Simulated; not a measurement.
# C3H7BS, SMILES BC(S)C=C: energies of removing a hydrogen

Computed with the program's Python interface.

`bde.py`
```python
'''Cost of removing each kind of hydrogen from C3H7BS, fragments frozen.'''

from dataclasses import dataclass

import dft


@dataclass
class Options:
    basis: str = 'def2-TZVP'
    functional: str = 'R2SCAN0'


settings = Options()


def energy(molecule, charge=0, unpaired=0):
    calc = (
        molecule.calculation()
        .basis(gaussian=settings.basis)
        .functional(settings.functional)
    )
    if charge:
        calc = calc.charge(charge)
    if unpaired:
        calc = calc.spin('collinear', total=unpaired)
    return calc.run(threads=1).report['free_energy_ev']

def without(molecule, index):
    rest = dft.Crystal.molecule()
    for i, site in enumerate(molecule.cartesian_sites):
        if i != index:
            rest = rest.atom(site.symbol, site.position_ang)
    return rest

geometry = (
    dft.Crystal.molecule()
    .atom('B', [-0.6387, 1.2401, 0.5703])
    .atom('C', [0.1127, -0.096, 0.5733])
    .atom('S', [1.5303, 0.0769, 1.6528])
    .atom('C', [0.6421, -0.4511, -0.8175])
    .atom('C', [-0.2703, -1.0091, -1.7204])
    .atom('H', [-1.1375, 1.7302, 1.5615])
    .atom('H', [-0.8251, 1.8836, -0.4451])
    .atom('H', [-0.4987, -0.8772, 0.975])
    .atom('H', [0.7835, 0.1725, 2.8768])
    .atom('H', [1.601, -0.2856, -1.0867])
    .atom('H', [0.069, -1.2569, -2.6761])
    .atom('H', [-1.2913, -1.1826, -1.4298])
)

whole = energy(geometry, 0)
hydrogen = energy(dft.Crystal.molecule().atom('H', (0, 0, 0)), 0, 1)
print(f'E(molecule) = {whole:.5f} eV, E(H) = {hydrogen:.5f} eV')
for index in [6, 7, 8]:
    radical = energy(without(geometry, index), 0, 1)
    print(f'H{index}: homolysis {23.060548 * (radical + hydrogen - whole):.1f} kcal/mol')
    anion = energy(without(geometry, index), -1)
    print(f'H{index}: loss of a proton {23.060548 * (anion - whole):.1f} kcal/mol')
```

```console
$ python bde.py
E(molecule) = -14732.67102 eV, E(H) = -13.60215 eV
H6: homolysis 104.2 kcal/mol
H6: loss of a proton 424.2 kcal/mol
H7: homolysis 89.4 kcal/mol
H7: loss of a proton 372.4 kcal/mol
H8: homolysis 85.0 kcal/mol
H8: loss of a proton 348.6 kcal/mol
```

Total energies depend on the basis set; only differences at equal settings carry meaning. The geometry is a force-field or estimated start, not a minimum of this method, and the basis set is short of its limit. All parts are taken at fixed geometry, without zero-point energy. The expectation value of S² is noticeably off S(S+1) in at least one run, so that state is spin-contaminated. Anions want diffuse functions, which this basis lacks. Wall time of the script: 4.8 min on 1 thread of Arm Neoverse V1, with other jobs on the host, peak memory 0.88 GiB.
